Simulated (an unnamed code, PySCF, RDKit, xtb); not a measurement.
# Solving CH3BeN, step by step

Only the formula CH3BeN is given. Aim: find the structure of lowest free energy at 298.15 K, then its properties.

The funnel: GFN2-xTB relaxations, single points with a density functional, relaxations at B3LYP-D3(BJ)/def2-SVP, harmonic vibrations, and a last energy at a higher level. All values are calculated.

7 further runs of the same task are left out: 7 set aside as unsound or not needed.

## Step 1: Candidates

A program enumerates the bonding patterns with one Lewis structure each (two rings at most, one unusual centre or charged pair), with their diastereomers. O–O, O–halogen and N–halogen bonds and N–N–N chains are not drawn. That gives 10 candidates.

| label | SMILES | spin |
| --- | --- | --- |
| c030 | [BeH][NH+]=[CH-] | singlet |
| c095 | [BeH-]1[CH]=[NH+]1 | singlet |
| c362 | [BeH][N]=C | singlet |
| c373 | [Be]1[CH-][NH2+]1 | singlet |
| c511 | [Be]1[CH2][NH]1 | singlet |
| c609 | [CH][Be][NH2] | triplet |
| c619 | [BeH2-][N+]#C | singlet |
| c706 | [BeH][CH]=N | singlet |
| c761 | [CH][Be][NH2] | singlet |
| c951 | [BeH][C-]=[NH2+] | singlet |

Candidates are built by distance geometry, with a force field where one applies, in up to four conformers (letters a to d). 10 starts with atoms placed at random are added, to find patterns that the rules miss.

## Step 2: Cheap relaxation of all starts

All 20 starts are relaxed the same way. One of them, c511a (enumerated, embedded by distance geometry and UFF), in full:

Contents of start.xyz:

```xyz
6
c511a
C     -1.196827     0.646882     1.371465
Be    -1.948108    -0.213489     0.146883
N     -1.688533     1.706409     0.506303
H     -0.826371     1.171122     2.355300
H     -0.325405     0.145140     0.928815
H     -2.686525     1.879249     0.861148
```

Run with:

```console
$ xtb start.xyz --gfn 2 --opt
```

Standard output, cut to the lines that bear on the results:

```text
* xtb version 6.7.1
[...]
          :  # basis functions                  15          :
[...]
          :  # electrons                        14          :
[...]
          :  Hamiltonian                  GFN2-xTB          :
[...]
          :  net charge                          0          :
          :  unpaired electrons                  0          :
[...]
   *** convergence criteria satisfied after 39 iterations ***
[...]
   *** GEOMETRY OPTIMIZATION CONVERGED AFTER 20 ITERATIONS ***
[...]
   *** convergence criteria satisfied after 3 iterations ***
[...]
         ::                     SUMMARY                     ::
         :::::::::::::::::::::::::::::::::::::::::::::::::::::
         :: total energy              -7.171879297882 Eh    ::
         :: gradient norm              0.000233102923 Eh/a0 ::
         :: HOMO-LUMO gap              2.269442800572 eV    ::
         ::.................................................::
         :: SCC energy                -7.266476660388 Eh    ::
         :: -> isotropic ES           -0.019508664904 Eh    ::
         :: -> anisotropic ES          0.002439130933 Eh    ::
         :: -> anisotropic XC         -0.001109081204 Eh    ::
         :: -> dispersion             -0.001671486622 Eh    ::
         :: repulsion energy           0.094597362506 Eh    ::
         :: add. restraining           0.000000000000 Eh    ::
         :: total charge               0.000000000000 e     ::
         :::::::::::::::::::::::::::::::::::::::::::::::::::::
[...]
         7        2.0000           -0.3252105              -8.8494 (HOMO)
         8                         -0.2418100              -6.5800 (LUMO)
[...]
          | TOTAL ENERGY               -7.171879297882 Eh   |
          | GRADIENT NORM               0.000233102923 Eh/α |
          | HOMO-LUMO GAP               2.269442800572 eV   |
           -------------------------------------------------
[...]
```

## Step 3: The minima found

18 of the 20 relaxations converged; 5 ended on a minimum already found. 13 distinct structures remain:

| label | start | SMILES after | spin | energy (kcal/mol) | note |
| --- | --- | --- | --- | --- | --- |
| c867 | random | [BeH][N]=C | singlet | 0.0 |  |
| c002 | random | [BeH2][N][CH] ‡ | singlet | 10.2 |  |
| c840 | random | [BeH2]1[CH][N]1 ‡ | singlet | 11.7 |  |
| c095a | drawn | [BeH]1[CH][NH]1 ‡ | singlet | 13.5 |  |
| c504 | random | [BeH2]1[C][NH]1 ‡ | singlet | 30.5 |  |
| c706a | drawn | [BeH][CH]=N | singlet | 30.7 |  |
| c006 | random and drawn | [H]1[BeH][NH][C]1 ‡ | singlet | 35.0 |  |
| c519 | random | [BeH][N][C].[H][H] ‡ | singlet | 40.6 | fell apart |
| c511a | drawn | [Be]1[CH2][NH]1 | singlet | 50.4 |  |
| c951a | drawn | [BeH][C-]=[NH2+] | singlet | 63.7 |  |
| c107 | random and drawn | [Be]1[CH-][NH2+]1 | singlet | 90.0 |  |
| c761a | drawn | [CH][Be][NH2] | singlet | 108.3 |  |
| c609a | drawn | [CH][Be][NH2] | triplet | 110.4 |  |

‡ marks the bonded skeleton alone, with all bonds drawn single: no Lewis structure was assigned that passes a check against the bond lengths.

GFN2-xTB has no spin polarisation, so it can't rank spin states and is rough for open shells.

## Step 4: Second filter: single points

A choice of the minima (the low ones first, few conformers of a pattern, up to a cap) and the lowest that fell apart get a single point at r2SCAN-D4/def2-SVP on the tight-binding geometry, and one at HF/STO-3G for comparison. The lowest singlets are also tried as triplets at the same geometry (label ending in t). The first, c867:

Contents of input.yaml:

```yaml
crystal:
  periodic: [false, false, false]
  atoms:
    - {symbol: C, position_ang: [-1.062408, 0.496323, -0.630157]}
    - {symbol: Be, position_ang: [1.318330, -0.826664, -0.872526]}
    - {symbol: N, position_ang: [0.013796, -0.103660, -0.734103]}
    - {symbol: H, position_ang: [2.423555, -1.437153, -0.995035]}
    - {symbol: H, position_ang: [-1.886708, 0.129884, -0.002826]}
    - {symbol: H, position_ang: [-1.267884, 1.438900, -1.155774]}
basis:
  gaussian: {orbitals: def2-SVP}
hamiltonian: {xc: {name: r2SCAN}, dispersion: d4}
scf: {lower_state_search: off}
```

Run with:

```console
$ dft run input.yaml --threads 1 --pin off --max-ram 2610MiB --events-out events.jsonl --progress --plain --runs-dir runs
```

Standard output, cut to the lines that bear on the results:

```text
Warning: RAYON_NUM_THREADS=1 ignored (pool sized by the plan → 1); use --threads N
Functional definition: r2SCAN
  name "r2SCAN"
[...]
638 factors; their error is unknown
[...]
mean field -2972.36903758 eV, -109.2325473870 hartree, gradient 9.3e-7 eV, S^2 0.000000; 0 other end points of the search recorded, 0 dependent functions left out
reference -2972.36905023 eV, -109.2325478518 hartree; 10, 10 occupied and 42, 42 virtual orbitals, 638 factors
Total energy: -2972.38692925 eV, -109.2332048938 hartree
Checks for a lower state left out: stability, starts, cluster_reference, orbital_swaps, neighbouring_geometries, increment
```

Wall time 2.6 s (1 thread of AMD EPYC (Zen 3), shared host).

Relative energies in kcal/mol, each column from its lowest structure that stays in one piece:

| label | SMILES | spin | GFN2-xTB | HF/STO-3G | r2SCAN-D4/def2-SVP |
| --- | --- | --- | --- | --- | --- |
| c867 | [BeH][N]=C | singlet | 0.0 | 0.0 | 0.0 |
| c095a | [BeH]1[CH][NH]1 ‡ | singlet | 13.5 | 3.2 | 14.0 |
| c519 | [BeH][N][C].[H][H] ‡ | singlet | 40.6 | 23.1 | 24.6 |
| c002 | [BeH2][N][CH] ‡ | singlet | 10.2 | 23.3 | 32.0 |
| c840 | [BeH2]1[CH][N]1 ‡ | singlet | 11.7 | 40.8 | 41.0 |
| c867t | [BeH][N]=C | triplet | – | – | 55.4 |
| c095at | [BeH]1[CH][NH]1 ‡ | triplet | – | – | 96.4 |
| c002t | [BeH2][N][CH] ‡ | triplet | – | – | 134.5 |

‡ marks the bonded skeleton alone, with all bonds drawn single: no Lewis structure was assigned that passes a check against the bond lengths.

(Continued in part 2 of 3.)
